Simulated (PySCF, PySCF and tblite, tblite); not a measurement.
# C₅H₆F₂O₂: a scan of ring puckering, part 3 of 4

PySCF and tblite. Atoms count from 0. Earlier steps stand in the parts before.

### 15 Shieldings, coordinate held at 27.7: BHandHLYP/pcSseg-1

Job settings and geometry (Å):

```
{"job": {"kind": "nmr", "xc": "BHandHLYP", "basis": "pcSseg-1", "every": 1, "pop": false}, "charge": 0, "multiplicity": 1}
O     -2.057979    -0.084777    -1.602196
C     -1.082508     0.362581    -1.111703
O     -0.392289     1.510559    -1.346374
C      0.093439     1.475083     0.015198
C     -0.053089    -0.060779    -0.021126
C      1.145915    -0.756905    -0.643718
F      2.178069    -0.809658     0.258951
C     -0.535136    -0.779592     1.231837
F     -1.545394    -0.068697     1.822799
H      1.099139     1.889617     0.102039
H     -0.597381     1.966933     0.698047
H      0.902055    -1.789362    -0.913865
H      1.512352    -0.212342    -1.519386
H      0.270176    -0.863740     1.969642
H     -0.937722    -1.767459     0.985544
```

The program printed:

```text
coarse grid: 13496 points
cycle   1  E = -543.6226820941  dE =  1.800e+00  |g| = 1.093e+00  |ddm| = 3.437e+00
cycle   2  E = -543.4516571429  dE =  1.710e-01  |g| = 1.521e+00  |ddm| = 1.801e+00
cycle   3  E = -543.8396878999  dE = -3.880e-01  |g| = 1.541e-01  |ddm| = 1.181e+00
cycle   4  E = -543.8427515272  dE = -3.064e-03  |g| = 9.421e-02  |ddm| = 1.514e-01
cycle   5  E = -543.8442416387  dE = -1.490e-03  |g| = 1.370e-02  |ddm| = 6.163e-02
cycle   6  E = -543.8442808664  dE = -3.923e-05  |g| = 5.827e-03  |ddm| = 1.524e-02
cycle   7  E = -543.8442882523  dE = -7.386e-06  |g| = 1.366e-03  |ddm| = 5.429e-03
final grid: 133896 points
cycle   8  E = -543.9101621396  dE = -2.069e-05  |g| = 4.432e-03  |ddm| = 1.401e-02
cycle   9  E = -543.9101606954  dE =  1.444e-06  |g| = 5.524e-03  |ddm| = 6.984e-03
cycle  10  E = -543.9101659743  dE = -5.279e-06  |g| = 5.531e-04  |ddm| = 3.888e-03
cycle  11  E = -543.9101660261  dE = -5.179e-08  |g| = 2.816e-04  |ddm| = 4.608e-04
cycle  12  E = -543.9101660397  dE = -1.358e-08  |g| = 8.844e-05  |ddm| = 2.512e-04
cycle  13  E = -543.9101660414  dE = -1.735e-09  |g| = 2.422e-05  |ddm| = 7.521e-05
cycle  14  E = -543.9101660416  dE = -1.753e-10  |g| = 1.055e-05  |ddm| = 3.602e-05
converged SCF energy = -543.9101660416

GIAO shielding tensors (ppm)
atom      isotropic    diamagn.    paramagn.     s11        s22        s33       span
  0 O     -105.045     400.372    -505.418   -377.891   -200.314    263.070    640.961
  1 C       11.313     254.335    -243.021   -101.661     61.052     74.548    176.209
  2 O       88.565     403.812    -315.247    -86.397     82.073    270.019    356.415
  3 C      124.283     249.837    -125.554     92.077    121.298    159.473     67.396
  4 C      113.528     252.534    -139.007     79.175    113.676    147.732     68.557
  5 C      102.299     238.138    -135.839     73.500     84.912    148.486     74.986
  6 F      437.844     473.722     -35.878    410.562    421.215    481.755     71.194
  7 C      106.611     237.234    -130.623     73.004     85.487    161.341     88.337
  8 F      442.580     472.996     -30.416    410.670    435.153    481.917     71.247
  9 H       27.618      30.472      -2.855     25.196     26.098     31.559      6.362
 10 H       27.421      30.571      -3.150     24.748     26.740     30.774      6.026
 11 H       27.192      28.632      -1.440     22.983     27.833     30.761      7.778
 12 H       26.819      28.476      -1.657     22.660     27.872     29.927      7.267
 13 H       27.043      28.265      -1.222     21.947     28.394     30.788      8.840
 14 H       26.871      28.320      -1.449     22.945     27.237     30.431      7.486
```

Wall time 32 s (1 thread of Intel Xeon Platinum 8259CL at 2.50GHz, shared host); peak memory 0.82 GiB.

Key values: HOMO -9.99 eV, LUMO 0.80 eV; dipole 2.91 D.

### 16 Couplings, coordinate held at -33.8: B3LYP/pcJ-1+6-31G*

Job settings and geometry (Å):

```
{"job": {"kind": "j", "xc": "B3LYP", "basis": {"default": "6-31G*", "H": "pcJ-1", "F": "pcJ-1"}, "nuclei": ["H", "F"], "every": 2, "pop": false}, "charge": 0, "multiplicity": 1}
O     -1.469036     0.019126    -2.176712
C     -1.074397     0.404613    -1.133623
O     -1.333610     1.508575    -0.391396
C      0.058630     1.477745     0.004364
C     -0.015005    -0.061468    -0.063003
C      1.193789    -0.842090    -0.558570
F      2.160886    -0.903780     0.416162
C     -0.593030    -0.714828     1.187604
F     -1.623659    -0.005117     1.726990
H      0.706024     1.933723    -0.743480
H      0.202407     1.935245     0.985393
H      0.921741    -1.873389    -0.805068
H      1.650123    -0.358821    -1.427701
H      0.186198    -0.781333     1.956568
H     -0.976015    -1.713149     0.947634
```

The program printed:

```text
coarse grid: 13496 points
cycle   1  E = -544.0345837624  dE =  1.551e+00  |g| = 1.127e+00  |ddm| = 3.642e+00
cycle   2  E = -543.4076714278  dE =  6.269e-01  |g| = 2.182e+00  |ddm| = 2.560e+00
cycle   3  E = -544.2423526923  dE = -8.347e-01  |g| = 2.935e-01  |ddm| = 1.931e+00
cycle   4  E = -544.2562553459  dE = -1.390e-02  |g| = 1.430e-01  |ddm| = 3.365e-01
cycle   5  E = -544.2596910164  dE = -3.436e-03  |g| = 3.864e-02  |ddm| = 1.174e-01
cycle   6  E = -544.2600065626  dE = -3.155e-04  |g| = 8.464e-03  |ddm| = 3.936e-02
cycle   7  E = -544.2600189829  dE = -1.242e-05  |g| = 2.424e-03  |ddm| = 6.905e-03
cycle   8  E = -544.2600201172  dE = -1.134e-06  |g| = 6.162e-04  |ddm| = 2.458e-03
final grid: 133896 points
cycle   9  E = -544.2226298175  dE = -9.691e-05  |g| = 9.031e-03  |ddm| = 2.298e-02
cycle  10  E = -544.2226059450  dE =  2.387e-05  |g| = 1.475e-02  |ddm| = 1.725e-02
cycle  11  E = -544.2226449432  dE = -3.900e-05  |g| = 2.071e-03  |ddm| = 1.142e-02
cycle  12  E = -544.2226457006  dE = -7.575e-07  |g| = 6.455e-04  |ddm| = 1.855e-03
cycle  13  E = -544.2226457639  dE = -6.322e-08  |g| = 2.518e-04  |ddm| = 6.207e-04
cycle  14  E = -544.2226457755  dE = -1.167e-08  |g| = 5.952e-05  |ddm| = 2.190e-04
cycle  15  E = -544.2226457762  dE = -6.171e-10  |g| = 1.652e-05  |ddm| = 5.150e-05
converged SCF energy = -544.2226457762

Indirect spin-spin couplings (Hz)
  i      j    bonds     total        FC       PSO       DSO        SD
  6 F    8 F    4     -4.217    -0.633    -2.542    -0.763    -0.279
  6 F    9 H    4      0.411    -0.111     0.878    -0.056    -0.300
  6 F   10 H    4      0.650     0.324     0.375     0.031    -0.079
  6 F   11 H    2     54.131    48.462    10.141    -0.984    -3.489
  6 F   12 H    2     54.299    48.430    10.319    -0.958    -3.492
  6 F   13 H    4      2.007     1.765    -1.080     1.515    -0.193
  6 F   14 H    4      0.194    -0.247     1.059    -0.277    -0.342
  8 F    9 H    4     -1.236    -0.994     1.355    -1.510    -0.087
  8 F   10 H    4      1.220     0.330     0.163     0.845    -0.117
  8 F   11 H    4     -1.344    -1.151     0.632    -0.967     0.142
  8 F   12 H    4      4.767     5.228     0.901    -1.405     0.043
  8 F   13 H    2     53.861    49.264     8.925    -0.790    -3.538
  8 F   14 H    2     52.108    46.786     9.638    -0.853    -3.463
  9 H   10 H    2     -4.432    -3.996     1.555    -1.991         -
  9 H   11 H    4     -0.650    -0.232     0.891    -1.308         -
  9 H   12 H    4      0.357    -0.214    -1.381     1.951         -
  9 H   13 H    4     -0.752    -0.372     0.789    -1.169         -
  9 H   14 H    4      0.535     1.094     1.321    -1.880         -
 10 H   11 H    4     -0.274     0.244     1.186    -1.704         -
 10 H   12 H    4     -0.469    -0.160     0.634    -0.943         -
 10 H   13 H    4      0.323     0.072    -0.706     0.956         -
 10 H   14 H    4     -1.025    -0.520     1.196    -1.701         -
 11 H   12 H    2    -11.287   -10.756     1.325    -1.855         -
 11 H   13 H    4     -0.243    -0.168     0.112    -0.187         -
 11 H   14 H    4      0.300    -0.202    -1.267     1.769         -
 12 H   13 H    4     -0.999    -0.540     1.109    -1.568         -
 12 H   14 H    4     -0.729    -0.288     0.941    -1.382         -
 13 H   14 H    2    -10.370    -9.871     1.211    -1.709         -
```

Wall time 49 s (1 thread of Intel Xeon Platinum 8259CL at 2.50GHz, shared host); peak memory 0.91 GiB.

This run: HOMO -7.84 eV, LUMO -0.32 eV; dipole 2.50 D.

### 17 Couplings, coordinate held at -6.9: B3LYP/pcJ-1+6-31G*

Job settings and geometry (Å):

```
{"job": {"kind": "j", "xc": "B3LYP", "basis": {"default": "6-31G*", "H": "pcJ-1", "F": "pcJ-1"}, "nuclei": ["H", "F"], "every": 2, "pop": false}, "charge": 0, "multiplicity": 1}
O     -1.726861    -0.260855    -1.906479
C     -1.079416     0.342131    -1.118072
O     -1.018397     1.659789    -0.849416
C      0.096342     1.502059     0.049641
C     -0.024886    -0.032811    -0.060810
C      1.173639    -0.795650    -0.608089
F      2.168761    -0.862973     0.335032
C     -0.576072    -0.726153     1.183269
F     -1.596195    -0.002483     1.734627
H      1.005655     1.933169    -0.368559
H     -0.122846     1.931493     1.027520
H      0.895277    -1.824326    -0.859214
H      1.598866    -0.298358    -1.485595
H      0.204790    -0.814918     1.946992
H     -0.978979    -1.711334     0.926761
```

The program printed:

```text
coarse grid: 13496 points
cycle   1  E = -544.0680286585  dE =  1.523e+00  |g| = 1.115e+00  |ddm| = 3.630e+00
cycle   2  E = -543.4453947922  dE =  6.226e-01  |g| = 2.160e+00  |ddm| = 2.567e+00
cycle   3  E = -544.2657822878  dE = -8.204e-01  |g| = 3.319e-01  |ddm| = 1.980e+00
cycle   4  E = -544.2844834849  dE = -1.870e-02  |g| = 1.403e-01  |ddm| = 3.528e-01
cycle   5  E = -544.2877765006  dE = -3.293e-03  |g| = 3.786e-02  |ddm| = 1.130e-01
cycle   6  E = -544.2880865777  dE = -3.101e-04  |g| = 8.032e-03  |ddm| = 3.896e-02
cycle   7  E = -544.2880975167  dE = -1.094e-05  |g| = 2.480e-03  |ddm| = 6.268e-03
cycle   8  E = -544.2880986494  dE = -1.133e-06  |g| = 6.517e-04  |ddm| = 2.381e-03
final grid: 133896 points
cycle   9  E = -544.2503758229  dE = -9.683e-05  |g| = 9.129e-03  |ddm| = 2.445e-02
cycle  10  E = -544.2503527474  dE =  2.308e-05  |g| = 1.478e-02  |ddm| = 1.710e-02
cycle  11  E = -544.2503910485  dE = -3.830e-05  |g| = 1.942e-03  |ddm| = 1.122e-02
cycle  12  E = -544.2503916959  dE = -6.473e-07  |g| = 6.800e-04  |ddm| = 1.798e-03
cycle  13  E = -544.2503917686  dE = -7.279e-08  |g| = 2.491e-04  |ddm| = 6.350e-04
cycle  14  E = -544.2503917803  dE = -1.162e-08  |g| = 5.885e-05  |ddm| = 2.090e-04
cycle  15  E = -544.2503917809  dE = -6.171e-10  |g| = 1.569e-05  |ddm| = 4.879e-05
converged SCF energy = -544.2503917809

Indirect spin-spin couplings (Hz)
  i      j    bonds     total        FC       PSO       DSO        SD
  6 F    8 F    4     -3.703    -0.478    -2.024    -0.772    -0.429
  6 F    9 H    4      0.649    -0.193     0.732     0.415    -0.304
  6 F   10 H    4      0.716     0.619     0.570    -0.328    -0.145
  6 F   11 H    2     53.376    48.086     9.723    -0.980    -3.453
  6 F   12 H    2     54.421    48.828    10.037    -0.948    -3.497
  6 F   13 H    4      1.953     1.619    -0.910     1.449    -0.205
  6 F   14 H    4      0.417     0.015     1.053    -0.312    -0.338
  8 F    9 H    4      2.340     2.387     1.294    -1.285    -0.055
  8 F   10 H    4      3.700     3.120    -0.689     1.425    -0.157
  8 F   11 H    4     -1.568    -1.377     0.665    -0.976     0.120
  8 F   12 H    4      5.163     5.607     0.901    -1.402     0.056
  8 F   13 H    2     53.487    48.608     9.209    -0.843    -3.486
  8 F   14 H    2     52.427    46.959     9.774    -0.874    -3.432
  9 H   10 H    2     -7.002    -6.591     1.555    -1.965         -
  9 H   11 H    4     -0.579    -0.121     0.991    -1.449         -
  9 H   12 H    4      0.306    -0.224    -1.304     1.835         -
  9 H   13 H    4     -0.431    -0.198     0.460    -0.693         -
 10 H   11 H    4      0.597     1.124     1.222    -1.750         -
 10 H   12 H    4     -0.492    -0.068     0.894    -1.317         -
 10 H   14 H    4     -0.884    -0.402     1.172    -1.654         -
 11 H   12 H    2    -11.074   -10.552     1.303    -1.824         -
 11 H   13 H    4     -0.228    -0.162     0.092    -0.159         -
 11 H   14 H    4      0.284    -0.226    -1.274     1.784         -
 12 H   13 H    4     -1.027    -0.567     1.123    -1.583         -
 12 H   14 H    4     -0.809    -0.373     0.939    -1.375         -
 13 H   14 H    2    -10.123    -9.602     1.254    -1.775         -
```

Run time: 48 s. Hardware: 1 thread of Intel Xeon Platinum 8259CL at 2.50GHz, shared host; peak memory 0.91 GiB.

Key values: HOMO -7.89 eV, LUMO -0.23 eV; dipole 2.81 D.

### 18 Couplings, coordinate held at 21.1: B3LYP/pcJ-1+6-31G*

Job settings and geometry (Å):

```
{"job": {"kind": "j", "xc": "B3LYP", "basis": {"default": "6-31G*", "H": "pcJ-1", "F": "pcJ-1"}, "nuclei": ["H", "F"], "every": 2, "pop": false}, "charge": 0, "multiplicity": 1}
O     -1.985396    -0.170238    -1.667600
C     -1.078318     0.348308    -1.114873
O     -0.506046     1.565497    -1.280742
C      0.104238     1.485547     0.025164
C     -0.055330    -0.048658    -0.022576
C      1.142229    -0.756548    -0.638990
F      2.171531    -0.811460     0.266571
C     -0.545186    -0.767774     1.228080
F     -1.557854    -0.056933     1.814754
H      1.117266     1.889847     0.031031
H     -0.517006     1.969379     0.777682
H      0.891429    -1.788096    -0.905905
H      1.515017    -0.218515    -1.516399
H      0.257145    -0.854172     1.969190
H     -0.946634    -1.754993     0.976128
```

The program printed:

```text
coarse grid: 13496 points
cycle   1  E = -544.0613688406  dE =  1.525e+00  |g| = 1.116e+00  |ddm| = 3.629e+00
cycle   2  E = -543.4329870791  dE =  6.284e-01  |g| = 2.170e+00  |ddm| = 2.541e+00
cycle   3  E = -544.2600064357  dE = -8.270e-01  |g| = 3.276e-01  |ddm| = 1.950e+00
cycle   4  E = -544.2781078394  dE = -1.810e-02  |g| = 1.385e-01  |ddm| = 3.496e-01
cycle   5  E = -544.2813066047  dE = -3.199e-03  |g| = 3.834e-02  |ddm| = 1.138e-01
cycle   6  E = -544.2816202989  dE = -3.137e-04  |g| = 8.215e-03  |ddm| = 3.902e-02
cycle   7  E = -544.2816314340  dE = -1.114e-05  |g| = 2.640e-03  |ddm| = 6.596e-03
cycle   8  E = -544.2816327010  dE = -1.267e-06  |g| = 6.525e-04  |ddm| = 2.476e-03
final grid: 133896 points
cycle   9  E = -544.2442318106  dE = -9.702e-05  |g| = 9.113e-03  |ddm| = 2.324e-02
cycle  10  E = -544.2442083810  dE =  2.343e-05  |g| = 1.482e-02  |ddm| = 1.713e-02
cycle  11  E = -544.2442470193  dE = -3.864e-05  |g| = 2.035e-03  |ddm| = 1.125e-02
cycle  12  E = -544.2442477374  dE = -7.181e-07  |g| = 6.856e-04  |ddm| = 1.868e-03
cycle  13  E = -544.2442478119  dE = -7.445e-08  |g| = 2.413e-04  |ddm| = 6.343e-04
cycle  14  E = -544.2442478226  dE = -1.073e-08  |g| = 5.806e-05  |ddm| = 2.053e-04
cycle  15  E = -544.2442478232  dE = -5.994e-10  |g| = 1.615e-05  |ddm| = 5.031e-05
converged SCF energy = -544.2442478232

Indirect spin-spin couplings (Hz)
  i      j    bonds     total        FC       PSO       DSO        SD
  6 F    8 F    4     -3.597    -0.399    -1.822    -0.770    -0.606
  6 F    9 H    4      0.898    -0.058     0.448     0.781    -0.274
  6 F   10 H    4      1.005     1.130     0.883    -0.825    -0.184
  6 F   11 H    2     54.496    49.368     9.545    -0.963    -3.455
  6 F   12 H    2     53.507    48.342     9.540    -0.882    -3.493
  6 F   13 H    4      1.957     1.630    -0.896     1.413    -0.190
  6 F   14 H    4      0.342    -0.024     1.019    -0.333    -0.319
  8 F    9 H    4      1.464     1.497     1.032    -0.913    -0.153
  8 F   10 H    4      2.631     2.366    -1.204     1.610    -0.140
  8 F   11 H    4     -1.540    -1.345     0.678    -0.988     0.115
  8 F   12 H    4      4.887     5.250     0.974    -1.394     0.057
  8 F   13 H    2     53.267    48.066     9.573    -0.879    -3.492
  8 F   14 H    2     52.541    46.777    10.089    -0.905    -3.420
  9 H   10 H    2     -5.329    -4.910     1.543    -1.963         -
  9 H   11 H    4     -0.721    -0.223     1.122    -1.620         -
  9 H   12 H    4      0.172    -0.219    -0.965     1.355         -
  9 H   13 H    4     -0.210    -0.152     0.048    -0.106         -
  9 H   14 H    4     -0.730    -0.205     1.208    -1.733         -
 10 H   11 H    4      1.146     1.706     1.294    -1.854         -
 10 H   12 H    4     -0.594    -0.081     1.096    -1.609         -
 10 H   13 H    4     -0.256    -0.232    -0.004    -0.019         -
 10 H   14 H    4     -1.001    -0.559     1.100    -1.542         -
 11 H   12 H    2    -10.819   -10.309     1.268    -1.777         -
 11 H   13 H    4     -0.240    -0.165     0.114    -0.189         -
 11 H   14 H    4      0.252    -0.228    -1.204     1.683         -
 12 H   13 H    4     -1.007    -0.552     1.114    -1.569         -
 12 H   14 H    4     -0.827    -0.391     0.938    -1.373         -
 13 H   14 H    2    -10.849   -10.315     1.284    -1.818         -
```

Run time: 48 s. Hardware: 1 thread of Intel Xeon Platinum 8259CL at 2.50GHz, shared host; peak memory 0.91 GiB.

Key values: HOMO -7.93 eV, LUMO -0.35 eV; dipole 2.56 D.

### 19 Couplings, coordinate held at -20.8: B3LYP/pcJ-1+6-31G*

Job settings and geometry (Å):

```
{"job": {"kind": "j", "xc": "B3LYP", "basis": {"default": "6-31G*", "H": "pcJ-1", "F": "pcJ-1"}, "nuclei": ["H", "F"], "every": 2, "pop": false}, "charge": 0, "multiplicity": 1}
O     -1.612407    -0.167744    -2.035920
C     -1.079514     0.360257    -1.120469
O     -1.208374     1.597935    -0.597262
C      0.082480     1.493197     0.038191
C     -0.011609    -0.043947    -0.072927
C      1.191626    -0.821725    -0.584703
F      2.164596    -0.893398     0.381813
C     -0.590633    -0.713956     1.171772
F     -1.619345     0.011326     1.699563
H      0.862056     1.943764    -0.575100
H      0.071265     1.924654     1.039988
H      0.912156    -1.849471    -0.837292
H      1.642994    -0.333674    -1.453656
H      0.180013    -0.790642     1.947907
H     -0.985657    -1.705112     0.923782
```

The program printed:

```text
coarse grid: 13496 points
cycle   1  E = -544.0573458087  dE =  1.532e+00  |g| = 1.120e+00  |ddm| = 3.636e+00
cycle   2  E = -543.4363912165  dE =  6.210e-01  |g| = 2.165e+00  |ddm| = 2.583e+00
cycle   3  E = -544.2591391396  dE = -8.227e-01  |g| = 3.160e-01  |ddm| = 1.974e+00
cycle   4  E = -544.2757460483  dE = -1.661e-02  |g| = 1.422e-01  |ddm| = 3.466e-01
cycle   5  E = -544.2791413763  dE = -3.395e-03  |g| = 3.802e-02  |ddm| = 1.155e-01
cycle   6  E = -544.2794519250  dE = -3.105e-04  |g| = 8.145e-03  |ddm| = 3.908e-02
cycle   7  E = -544.2794632778  dE = -1.135e-05  |g| = 2.434e-03  |ddm| = 6.421e-03
cycle   8  E = -544.2794643852  dE = -1.107e-06  |g| = 6.425e-04  |ddm| = 2.394e-03
final grid: 133896 points
cycle   9  E = -544.2417797258  dE = -9.676e-05  |g| = 9.050e-03  |ddm| = 2.285e-02
cycle  10  E = -544.2417571232  dE =  2.260e-05  |g| = 1.459e-02  |ddm| = 1.709e-02
cycle  11  E = -544.2417948385  dE = -3.772e-05  |g| = 2.006e-03  |ddm| = 1.122e-02
cycle  12  E = -544.2417955380  dE = -6.995e-07  |g| = 6.635e-04  |ddm| = 1.841e-03
cycle  13  E = -544.2417956061  dE = -6.813e-08  |g| = 2.531e-04  |ddm| = 6.308e-04
cycle  14  E = -544.2417956180  dE = -1.188e-08  |g| = 5.946e-05  |ddm| = 2.144e-04
cycle  15  E = -544.2417956186  dE = -6.278e-10  |g| = 1.590e-05  |ddm| = 5.027e-05
converged SCF energy = -544.2417956186

Indirect spin-spin couplings (Hz)
  i      j    bonds     total        FC       PSO       DSO        SD
  6 F    8 F    4     -4.025    -0.622    -2.316    -0.770    -0.318
  6 F    9 H    4      0.503    -0.178     0.832     0.148    -0.300
  6 F   10 H    4      0.648     0.424     0.442    -0.110    -0.108
  6 F   11 H    2     53.486    47.978     9.965    -0.985    -3.472
  6 F   12 H    2     54.489    48.725    10.231    -0.960    -3.507
  6 F   13 H    4      1.955     1.656    -0.973     1.471    -0.199
  6 F   14 H    4      0.328    -0.104     1.061    -0.289    -0.339
  8 F    9 H    4      0.665     0.793     1.363    -1.430    -0.061
  8 F   10 H    4      2.620     1.814    -0.196     1.136    -0.133
  8 F   11 H    4     -1.471    -1.285     0.656    -0.972     0.130
  8 F   12 H    4      4.986     5.442     0.903    -1.404     0.046
  8 F   13 H    2     53.500    48.741     9.070    -0.812    -3.498
  8 F   14 H    2     52.223    46.820     9.699    -0.854    -3.442
  9 H   10 H    2     -5.434    -5.004     1.566    -1.996         -
  9 H   11 H    4     -0.620    -0.185     0.931    -1.366         -
  9 H   12 H    4      0.331    -0.229    -1.369     1.929         -
  9 H   13 H    4     -0.595    -0.274     0.658    -0.978         -
  9 H   14 H    4      0.363     0.920     1.313    -1.870         -
 10 H   12 H    4     -0.485    -0.121     0.758    -1.121         -
 10 H   14 H    4     -0.914    -0.417     1.190    -1.687         -
 11 H   12 H    2    -11.235   -10.707     1.319    -1.847         -
 11 H   13 H    4     -0.238    -0.163     0.112    -0.187         -
 11 H   14 H    4      0.291    -0.214    -1.269     1.774         -
 12 H   13 H    4     -1.017    -0.558     1.117    -1.576         -
 12 H   14 H    4     -0.778    -0.340     0.944    -1.383         -
 13 H   14 H    2     -9.955    -9.444     1.232    -1.743         -
```

Run time: 47 s. Hardware: 1 thread of Intel Xeon Platinum 8259CL at 2.50GHz, shared host; peak memory 0.91 GiB.

This run: HOMO -7.88 eV, LUMO -0.29 eV; dipole 2.74 D.

(Part 3 of 4 ends here.)
